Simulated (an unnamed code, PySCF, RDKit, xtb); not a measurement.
# B2SiH4F: from the formula to a structure, part 2 of 2

Only the formula B2SiH4F is given (odd number of electrons). Aim: find the structure of lowest free energy at 298.15 K, then its properties.

xtb, the unnamed code and PySCF; isolated molecules. The steps go on from the part before.

**10. c899b at MP2/def2-TZVPP**

Contents of input.yaml:

```yaml
crystal:
  periodic: [false, false, false]
  atoms:
    - {symbol: B, position_ang: [-1.733457, -2.771617, 0.821820]}
    - {symbol: B, position_ang: [-2.095370, -2.725560, -0.698579]}
    - {symbol: F, position_ang: [-2.307524, -2.568580, -1.950855]}
    - {symbol: Si, position_ang: [-0.509992, -1.277509, 1.384450]}
    - {symbol: H, position_ang: [-2.120393, -3.593238, 1.613469]}
    - {symbol: H, position_ang: [0.765796, -1.821875, 1.953268]}
    - {symbol: H, position_ang: [-1.153191, -0.435980, 2.445455]}
    - {symbol: H, position_ang: [-0.136792, -0.360695, 0.258507]}
basis:
  gaussian:
    orbitals: def2-TZVPP
magnetization:
  spin_polarized: true
  initial_magnetization: 1
correlation:
  method: mp2
  frozen_orbitals: {F: 1, B: 1, Si: 5, H: 0}
```

Launch:

```console
$ dft run input.yaml --threads 1 --pin off --max-ram 2610MiB --events-out events.jsonl --progress --plain --runs-dir runs
```

What it wrote:

```text
Warning: RAYON_NUM_THREADS=1 ignored (pool sized by the plan → 1); use --threads N
Functional definition: HF
  name "HF"
  exchange = exact_x
  correlation = 0
1142 factors; integrals over basis functions are off by at most 1.2e-3 eV
mean field evaluation 1: about -11974.0304 eV, gradient 1.8e1 eV
mean field evaluation 2: about -11974.0332 eV, gradient 1.8e1 eV
mean field evaluation 4: about -11976.1779 eV, gradient 2.8e0 eV
mean field evaluation 8: about -11976.2718 eV, gradient 2.3e-1 eV
mean field -11976.27434357 eV, -440.1199643159 hartree, gradient 9.8e-6 eV, S^2 0.757754; 0 other end points of the search recorded, 0 dependent functions left out
8 core orbitals not correlated: weight in the atoms' cores, before any rotation towards them, 1.000 or more for the frozen orbitals, at most 0.000 for the correlated occupied ones
reference -11976.27434357 eV, -440.1199643159 hartree; 11, 10 occupied and 172, 173 virtual orbitals, 1142 factors
second order -14.98916533 eV of doubles, -0.00000000 eV of singles
Total energy: -11991.26350890 eV, -440.6708059819 hartree
```

Run time: 7.5 s. Hardware: 1 thread of Arm Neoverse V1, shared host.

**11. c112c at CCSD(T)/def2-SVP**

Contents of input.yaml:

```yaml
crystal:
  periodic: [false, false, false]
  atoms:
    - {symbol: B, position_ang: [-2.101026, -2.373093, 0.603563]}
    - {symbol: B, position_ang: [-1.427542, -0.839071, 0.456833]}
    - {symbol: F, position_ang: [-2.823377, -2.945578, -0.360384]}
    - {symbol: Si, position_ang: [0.319083, -0.525705, -0.304203]}
    - {symbol: H, position_ang: [-1.954244, -3.043711, 1.613499]}
    - {symbol: H, position_ang: [-1.993588, 0.140881, 0.889371]}
    - {symbol: H, position_ang: [1.197122, -1.592425, -0.866655]}
    - {symbol: H, position_ang: [0.979818, 0.807396, -0.411848]}
basis:
  gaussian:
    orbitals: def2-SVP
magnetization:
  spin_polarized: true
  initial_magnetization: 1
correlation:
  method: ccsd_t
  frozen_orbitals: {F: 1, B: 1, Si: 5, H: 0}
scf:
  omitted_lower_state_checks: [cluster_reference]
```

Launch:

```console
$ dft run input.yaml --threads 1 --pin off --max-ram 2610MiB --events-out events.jsonl --progress --plain --runs-dir runs
```

What it wrote, cut to the lines that bear on the results:

```text
Warning: RAYON_NUM_THREADS=1 ignored (pool sized by the plan → 1); use --threads N
[... 2 set-up lines as earlier in the session ...]
[...]
788 factors; integrals over basis functions are off by at most 1.1e-3 eV
[...]
mean field -11968.56140843 eV, -439.8365191776 hartree, gradient 2.7e-6 eV, S^2 0.761986; 0 other end points of the search recorded, 0 dependent functions left out
8 core orbitals not correlated: weight in the atoms' cores, before any rotation towards them, 1.000 or more for the frozen orbitals, at most 0.000 for the correlated occupied ones
reference -11968.56140843 eV, -439.8365191776 hartree; 11, 10 occupied and 61, 62 virtual orbitals, 788 factors
second order -11.66920867 eV of doubles, -0.00000000 eV of singles
cycle   1  -12.48427254 eV  change   -8.2e-1 eV  update   9.6e-2
[...]
cycle  11  -12.97652968 eV  change    6.3e-6 eV  update   2.1e-5
perturbative correction -0.31478686 eV, -0.0115682037 hartree
Total energy: -11981.85272497 eV, -440.3249660512 hartree
Checks for a lower state left out: cluster_reference
```

It took 15 s on 1 thread of Arm Neoverse V1, shared host.

**12. Free energies and the winner**

Energies in kcal/mol from c899b; G adds the thermal terms to the CCSD(T)/def2-SVP + MP2/def2-TZVPP - MP2/def2-SVP energy. The columns left of the relaxed level are at the tight-binding geometries.

```
label       SMILES     spin  GFN2-xTB  HF/STO-3G  r2SCAN-D4/def2-SVP  r2SCAN-D4/def2-SVP, relaxed  HF/def2-SVP  MP2/def2-SVP  CCSD(T)/def2-SVP + MP2/def2-TZVPP - MP2/def2-SVP    G  share at equilibrium     T1
c899b  F[B]B[SiH3]  doublet       0.0        0.0                 0.0                          0.0          0.0           0.0                                               0.0  0.0                96.4 %  0.017
c112c    FBB[SiH2]  doublet     -13.0       10.4                 6.9                          3.6         -2.7           1.0                                               2.4  2.3                 2.0 %  0.017
c325d     B[SiH]BF  doublet     -12.6       -6.1                 3.8                          3.7         -4.0           0.5                                               1.6  2.7                 1.0 %  0.017
c325c     B[SiH]BF  doublet     -13.2       -5.1                 4.1                          3.8         -4.0           0.6                                               1.9  3.0                 0.6 %  0.017
```

Lowest found: c899b, `F[B]B[SiH3]`, a doublet of point group Cs. Bond lengths: B1–B2 1.564 Å, B2–F3 1.280 Å, B1–Si4 2.011 Å, B1–H5 1.205 Å, Si4–H6 1.499 Å, Si4–H7 1.499 Å, Si4–H8 1.499 Å. Angles: B1–B2–F3 173.5°, B2–B1–Si4 113.0°, B2–B1–H5 125.8°, Si4–B1–H5 121.2°, B1–Si4–H6 110.7°, B1–Si4–H7 110.7°, B1–Si4–H8 113.3°, H6–Si4–H7 107.5°, H6–Si4–H8 107.2°, H7–Si4–H8 107.2°.

```xyz
8

B    -1.7335   -2.7716    0.8218
B    -2.0954   -2.7256   -0.6986
F    -2.3075   -2.5686   -1.9509
Si   -0.5100   -1.2775    1.3844
H    -2.1204   -3.5932    1.6135
H     0.7658   -1.8219    1.9533
H    -1.1532   -0.4360    2.4455
H    -0.1368   -0.3607    0.2585
```

**13. Density, orbitals and dipole (PBE0/def2-TZVPD)**

Contents of input.yaml:

```yaml
crystal:
  periodic: [false, false, false]
  atoms:
    - {symbol: B, position_ang: [-1.733457, -2.771617, 0.821820]}
    - {symbol: B, position_ang: [-2.095370, -2.725560, -0.698579]}
    - {symbol: F, position_ang: [-2.307524, -2.568580, -1.950855]}
    - {symbol: Si, position_ang: [-0.509992, -1.277509, 1.384450]}
    - {symbol: H, position_ang: [-2.120393, -3.593238, 1.613469]}
    - {symbol: H, position_ang: [0.765796, -1.821875, 1.953268]}
    - {symbol: H, position_ang: [-1.153191, -0.435980, 2.445455]}
    - {symbol: H, position_ang: [-0.136792, -0.360695, 0.258507]}
basis:
  gaussian:
    orbitals: def2-TZVPD
magnetization:
  spin_polarized: true
  initial_magnetization: 1
hamiltonian:
  xc: pbe0
output:
  forces: true
  orbitals: {seedname: orbitals}
```

Launch:

```console
$ dft run input.yaml --threads 1 --pin off --max-ram 2610MiB --events-out events.jsonl --progress --plain --runs-dir runs
```

What it wrote, cut to the lines that bear on the results:

```text
Warning: RAYON_NUM_THREADS=1 ignored (pool sized by the plan → 1); use --threads N
Functional definition: PBE0
  name "PBE0"
[...]
1027 factors; their error is unknown
[...]
mean field -12005.27825307 eV, -441.1858383304 hartree, gradient 8.5e-5 eV, S^2 0.753606; 0 other end points of the search recorded, 0 dependent functions left out
[...]
reference -12005.27829429 eV, -441.1858398453 hartree; 19, 18 occupied and 174, 175 virtual orbitals, 1027 factors
Total energy: -12005.27829429 eV, -441.1858398453 hartree
Atom 0 at    -1.733457    -2.771617     0.821820 Å, force    -0.110331    -0.116193    -0.101469 eV/Å
Atom 1 at    -2.095370    -2.725560    -0.698579 Å, force     0.036851     0.062903    -0.033880 eV/Å
Atom 2 at    -2.307524    -2.568580    -1.950855 Å, force     0.054663    -0.068075     0.399209 eV/Å
Atom 3 at    -0.509992    -1.277509     1.384450 Å, force     0.050511     0.059927     0.028846 eV/Å
Atom 4 at    -2.120393    -3.593238     1.613469 Å, force     0.082352     0.196775    -0.228452 eV/Å
Atom 5 at     0.765796    -1.821875     1.953268 Å, force    -0.121895     0.040970    -0.055672 eV/Å
Atom 6 at    -1.153191    -0.435980     2.445455 Å, force     0.051097    -0.084147    -0.099853 eV/Å
Atom 7 at    -0.136792    -0.360695     0.258507 Å, force    -0.043248    -0.092160     0.091272 eV/Å
Dipole moment:    -0.148691    -0.102752    -0.287088 e Å
```

It took 16 s on 1 thread of Arm Neoverse V1, shared host.

**14. Frequencies after a tight-binding relaxation (GFN2-xTB)**

Contents of start.xyz:

```xyz
8
c899b
B     -1.733457    -2.771617     0.821820
B     -2.095370    -2.725560    -0.698579
F     -2.307524    -2.568580    -1.950855
Si    -0.509992    -1.277509     1.384450
H     -2.120393    -3.593238     1.613469
H      0.765796    -1.821875     1.953268
H     -1.153191    -0.435980     2.445455
H     -0.136792    -0.360695     0.258507
```

Launch:

```console
$ xtb start.xyz --gfn 2 --ohess tight --uhf 1
```

What it wrote, cut to the lines that bear on the results:

```text
* xtb version 6.7.1
[...]
          :  # basis functions                  26          :
[...]
          :  # electrons                        21          :
[...]
          :  Hamiltonian                  GFN2-xTB          :
[...]
          :  net charge                          0          :
          :  unpaired electrons                  1          :
[...]
   *** convergence criteria satisfied after 14 iterations ***
[...]
   *** GEOMETRY OPTIMIZATION CONVERGED AFTER 11 ITERATIONS ***
[...]
   *** convergence criteria satisfied after 3 iterations ***
[...]
         ::                     SUMMARY                     ::
         :::::::::::::::::::::::::::::::::::::::::::::::::::::
         :: total energy             -10.925533527004 Eh    ::
         :: gradient norm              0.000233812249 Eh/a0 ::
         :: HOMO-LUMO gap              2.327186886509 eV    ::
         ::.................................................::
         :: SCC energy               -11.014129606442 Eh    ::
         :: -> isotropic ES            0.044214856905 Eh    ::
         :: -> anisotropic ES          0.005048397365 Eh    ::
         :: -> anisotropic XC         -0.002185788884 Eh    ::
         :: -> dispersion             -0.004024015900 Eh    ::
         :: repulsion energy           0.088596079438 Eh    ::
         :: add. restraining           0.000000000000 Eh    ::
         :: total charge              -0.000000000000 e     ::
         :::::::::::::::::::::::::::::::::::::::::::::::::::::
[...]
        11        1.0000           -0.3146817              -8.5629 (HOMO)
        12                         -0.2291592              -6.2357 (LUMO)
[...]
     #   Z          covCN         q      C6AA      α(0)
     1   5          2.851    -0.004    21.498     7.742
     2   5          1.716     0.283    35.955    12.636
     3   9          0.722    -0.214    11.392     3.986
     4  14          3.694     0.411    99.414    19.098
     5   1          0.939    -0.084     5.030     3.506
     6   1          0.915    -0.124     6.474     3.980
     7   1          0.915    -0.124     6.477     3.981
     8   1          0.915    -0.145     7.458     4.271
[...]
          | TOTAL ENERGY              -10.925533527002 Eh   |
          | TOTAL ENTHALPY            -10.877472258138 Eh   |
          | TOTAL FREE ENERGY         -10.914719428996 Eh   |
          | GRADIENT NORM               0.000233638164 Eh/α |
[...]
```

**15. Electronic excitations (TD-CAM-B3LYP/def2-SVPD)**

Contents of mol.xyz:

```xyz
8

B     -1.733457    -2.771617     0.821820
B     -2.095370    -2.725560    -0.698579
F     -2.307524    -2.568580    -1.950855
Si    -0.509992    -1.277509     1.384450
H     -2.120393    -3.593238     1.613469
H      0.765796    -1.821875     1.953268
H     -1.153191    -0.435980     2.445455
H     -0.136792    -0.360695     0.258507
```

Contents of calc.py:

```python
from pyscf import gto, dft, tdscf

mol = gto.Mole()
mol.atom = 'mol.xyz'
mol.spin = 1
mol.verbose = 3
mol.max_memory = 1860
mol.basis = 'def2-svpd'
mol.build()

calc0 = dft.UKS(mol, xc='cam-b3lyp')
calc0 = calc0.density_fit(auxbasis='def2-universal-jkfit')
calc0.max_cycle = 100
calc0.grids.level = 2
calc0.kernel()
if not calc0.converged:
    calc0 = calc0.newton().run(calc0.mo_coeff, calc0.mo_occ)

e_final = calc0.e_tot
print('E = %.10f Eh' % e_final)

td = calc0.TDA()
td.nstates = 5
td.kernel()
td.analyze()
roots = td.e * 27.211386
osc = td.oscillator_strength()
print('state   eV      nm      f')
for i, (w, f) in enumerate(zip(roots, osc), 1):
    print('%3d %9.4f %8.1f %9.5f' % (i, w, 1239.842 / w, f))
```

Launch:

```console
$ OMP_NUM_THREADS=1 python calc.py
```

What it wrote:

```text
WARN: HOMO -0.175268317482483 >= LUMO -0.175268317482484

converged SCF energy = -441.147834181611  <S^2> = 0.75218106  2S+1 = 2.0021799
E = -441.1478341816 Eh
Excitation energies (eV)
[2.75683506 3.2612726  4.76639767 4.87925139 4.94787274]

** Excitation energies and oscillator strengths **
state   eV      nm      f
  1    2.7568    449.7   0.00116
  2    3.2613    380.2   0.00015
  3    4.7664    260.1   0.01892
  4    4.8793    254.1   0.01209
  5    4.9479    250.6   0.04770
```

The roots found:

```
excited state  energy (eV)  strength
            1        2.757    0.0012
            2        3.261    0.0001
            3        4.766    0.0189
            4        4.879    0.0121
            5        4.948    0.0477
```

**16. The cation at the same geometry (PBE0/def2-TZVPD)**

input.yaml, as its differences from that of step 13:

```diff
@@ -12,11 +12,4 @@
 basis:
-  gaussian:
-    orbitals: def2-TZVPD
-magnetization:
-  spin_polarized: true
-  initial_magnetization: 1
-hamiltonian:
-  xc: pbe0
-output:
-  forces: true
-  orbitals: {seedname: orbitals}
+  gaussian: {orbitals: def2-TZVPD}
+total_charge: 1
+hamiltonian: {xc: pbe0}
```

Launch:

```console
$ dft run input.yaml --threads 1 --pin off --max-ram 2610MiB --events-out events.jsonl --progress --plain --runs-dir runs
```

What it wrote:

```text
Warning: RAYON_NUM_THREADS=1 ignored (pool sized by the plan → 1); use --threads N
[... 2 set-up lines as earlier in the session ...]
  parameter a = 0.25
  parameter kappa = 0.804
  parameter beta = 0.06672455060314922
  exchange = (1 - a)*pbe_x(kappa = kappa, mu = beta*pi^2/3) + a*exact_x
  correlation = pbe_c(beta = beta)
1027 factors; their error is unknown
mean field evaluation 1: about -11991.4447 eV, gradient 6.0e1 eV
mean field evaluation 2: about -11978.6348 eV, gradient 1.1e2 eV
mean field evaluation 4: about -11996.6800 eV, gradient 4.2e0 eV
mean field evaluation 8: about -11996.7407 eV, gradient 5.2e-2 eV
mean field evaluation 16: about -11996.7470 eV, gradient 4.5e-5 eV
mean field -11996.74695324 eV, -440.8723188446 hartree, gradient 4.5e-5 eV, S^2 0.000000; 0 other end points of the search recorded, 0 dependent functions left out
reference -11996.74699183 eV, -440.8723202627 hartree; 18, 18 occupied and 175, 175 virtual orbitals, 1027 factors
Total energy: -11996.74699183 eV, -440.8723202627 hartree
```

Run time: 7.2 s. Hardware: 1 thread of Arm Neoverse V1, shared host.

Difference from the parent: 8.53 eV. Only this spin of the product was run; a higher spin can lie lower.

**17. The anion at the same geometry (PBE0/def2-TZVPD)**

input.yaml, as its differences from that of step 16:

```diff
@@ -13,3 +13,4 @@
   gaussian: {orbitals: def2-TZVPD}
-total_charge: 1
+total_charge: -1
 hamiltonian: {xc: pbe0}
+scf: {lower_state_search: off}
```

Launch:

```console
$ dft run input.yaml --threads 1 --pin off --max-ram 2610MiB --events-out events.jsonl --progress --plain --runs-dir runs
```

What it wrote, cut to the lines that bear on the results:

```text
Warning: RAYON_NUM_THREADS=1 ignored (pool sized by the plan → 1); use --threads N
[... 2 set-up lines as earlier in the session ...]
[...]
1027 factors; their error is unknown
[...]
mean field -12006.53307499 eV, -441.2319521855 hartree, gradient 6.6e-7 eV, S^2 0.000000; 0 other end points of the search recorded, 0 dependent functions left out
reference -12006.53312071 eV, -441.2319538658 hartree; 19, 19 occupied and 174, 174 virtual orbitals, 1027 factors
Total energy: -12006.53312071 eV, -441.2319538658 hartree
Checks for a lower state left out: stability, starts, cluster_reference, orbital_swaps, neighbouring_geometries, increment
```

Wall time 4.5 s (1 thread of Arm Neoverse V1, shared host).

Parent less the species with the added electron: 1.25 eV.

**18. The quartet at the same geometry (PBE0/def2-TZVPD)**

input.yaml, as its differences from that of step 17:

```diff
@@ -13,4 +13,3 @@
   gaussian: {orbitals: def2-TZVPD}
-total_charge: -1
-hamiltonian: {xc: pbe0}
-scf: {lower_state_search: off}
+magnetization: {spin_polarized: true, initial_magnetization: 3}
+hamiltonian: {xc: {name: PBE0}}
```

Launch:

```console
$ dft run input.yaml --threads 1 --pin off --max-ram 2610MiB --events-out events.jsonl --progress --plain --runs-dir runs
```

What it wrote, cut to the lines that bear on the results:

```text
Warning: RAYON_NUM_THREADS=1 ignored (pool sized by the plan → 1); use --threads N
[... 7 set-up lines as earlier in the session ...]
1027 factors; their error is unknown
mean field evaluation 1: about -11998.3878 eV, gradient 2.0e1 eV
mean field evaluation 2: about -11998.3804 eV, gradient 2.2e1 eV
mean field evaluation 4: about -12000.4775 eV, gradient 1.6e0 eV
mean field evaluation 8: about -12000.4966 eV, gradient 8.5e-2 eV
mean field evaluation 16: about -12000.5095 eV, gradient 1.7e-3 eV
mean field -12000.50953689 eV, -441.0105912433 hartree, gradient 4.3e-5 eV, S^2 3.756283; 2 other end points of the search recorded, 0 dependent functions left out
reference -12000.50959521 eV, -441.0105933866 hartree; 20, 17 occupied and 173, 176 virtual orbitals, 1027 factors
Total energy: -12000.50959521 eV, -441.0105933866 hartree
```

Wall time 17 s (1 thread of Arm Neoverse V1, shared host).

It lies 4.77 eV above the doublet.

**19. Stability of the SCF solution (PBE0/def2-SVP)**

Contents of job.py:

```python
from pyscf import gto, dft

mol = gto.M(
    atom='''
B       -1.733457      -2.771617       0.821820
B       -2.095370      -2.725560      -0.698579
F       -2.307524      -2.568580      -1.950855
Si      -0.509992      -1.277509       1.384450
H       -2.120393      -3.593238       1.613469
H        0.765796      -1.821875       1.953268
H       -1.153191      -0.435980       2.445455
H       -0.136792      -0.360695       0.258507
''',
    max_memory=1860,
    verbose=3,
    basis='def2-svp',
    spin=1,
)

mf = dft.UKS(mol, xc='pbe0')
mf = mf.density_fit(auxbasis='def2-universal-jkfit')
mf.grids.level = 3
mf.max_cycle = 100
mf.kernel()
if not mf.converged:
    mf = mf.newton().run(mf.mo_coeff, mf.mo_occ)

etot = mf.e_tot
print('E(%s) = %.9f' % ('PBE0', etot))
mo_i, mo_e, stable_i, stable_e = mf.stability(internal=True, external=True, return_status=True)
print('stable: internal', stable_i, 'external', stable_e)
```

Launch:

```console
$ OMP_NUM_THREADS=1 python job.py
```

What it wrote:

```text
WARN: HOMO -0.202221934624516 >= LUMO -0.202221934624515

converged SCF energy = -440.906429689765  <S^2> = 0.75294979  2S+1 = 2.0029476
E(PBE0) = -440.906429690
<class 'pyscf.df.df_jk.DFUKS'> wavefunction is stable in the internal stability analysis
<class 'pyscf.df.df_jk.DFUKS'> wavefunction is stable in the real -> complex stability analysis
<class 'pyscf.df.df_jk.DFUKS'> wavefunction has an UHF/UKS -> GHF/GKS instability
stable: internal True external False
```

The stability test raises a flag; for an open shell a flag towards a general spinor solution can be the free rotation of the spin.

**20. Summary of results**

The summary covers parts 1 to 2.

```
                                                     quantity                                                                     value
                                       lowest structure found                                                  F[B]B[SiH3], doublet, Cs
                                                next finalist                              FBB[SiH2], doublet, 2.3 kcal/mol higher in G
                    share at equilibrium, among the finalists                                                                    96.4 %
                                                       funnel  60 starts, 27 minima at GFN2-xTB, 16 screening runs, 6 relaxed, 4 ranked
harmonic wavenumbers, lowest and highest (r2SCAN-D4/def2-SVP)                                                          61 and 2641 cm⁻¹
                          rotational constants, same geometry                                               0.598, 0.0779, 0.07062 cm⁻¹
                              dipole moment (PBE0/def2-TZVPD)                                                                    1.63 D
         HOMO energy (highest over α and β) (PBE0/def2-TZVPD)                                                                  -6.43 eV
          LUMO energy (lowest over α and β) (PBE0/def2-TZVPD)                                                                  -3.03 eV
                   lowest excitation (TD-CAM-B3LYP/def2-SVPD)                                                       2.76 eV (f = 0.001)
                 strongest of the states computed, same level                                                       4.95 eV (f = 0.048)
           vertical ionisation energy (to the singlet cation)                                                                   8.53 eV
                                   vertical electron affinity                                                                   1.25 eV
                                vertical quartet less doublet                                                                  +4.77 eV
```

**Reading.** `F[B]B[SiH3]` comes out lowest. The margin, 2.3 kcal/mol, is modest. r2SCAN-D4/def2-SVP, r2SCAN-D4/def2-SVP, relaxed and MP2/def2-SVP already put its bonding pattern lowest among the structures in one piece; GFN2-xTB favours the doublet B[Si](B)F (c508b, not a finalist); HF/STO-3G and HF/def2-SVP favour the doublet B[SiH]BF. One minimum inside the window was never screened. The stability test raises a flag; for an open shell a flag towards a general spinor solution can be the free rotation of the spin. The search is not exhaustive (a finite list of starts, one conformer a finalist), so a lower isomer can't be ruled out. Patterns outside the rules of the enumeration were met only by chance.
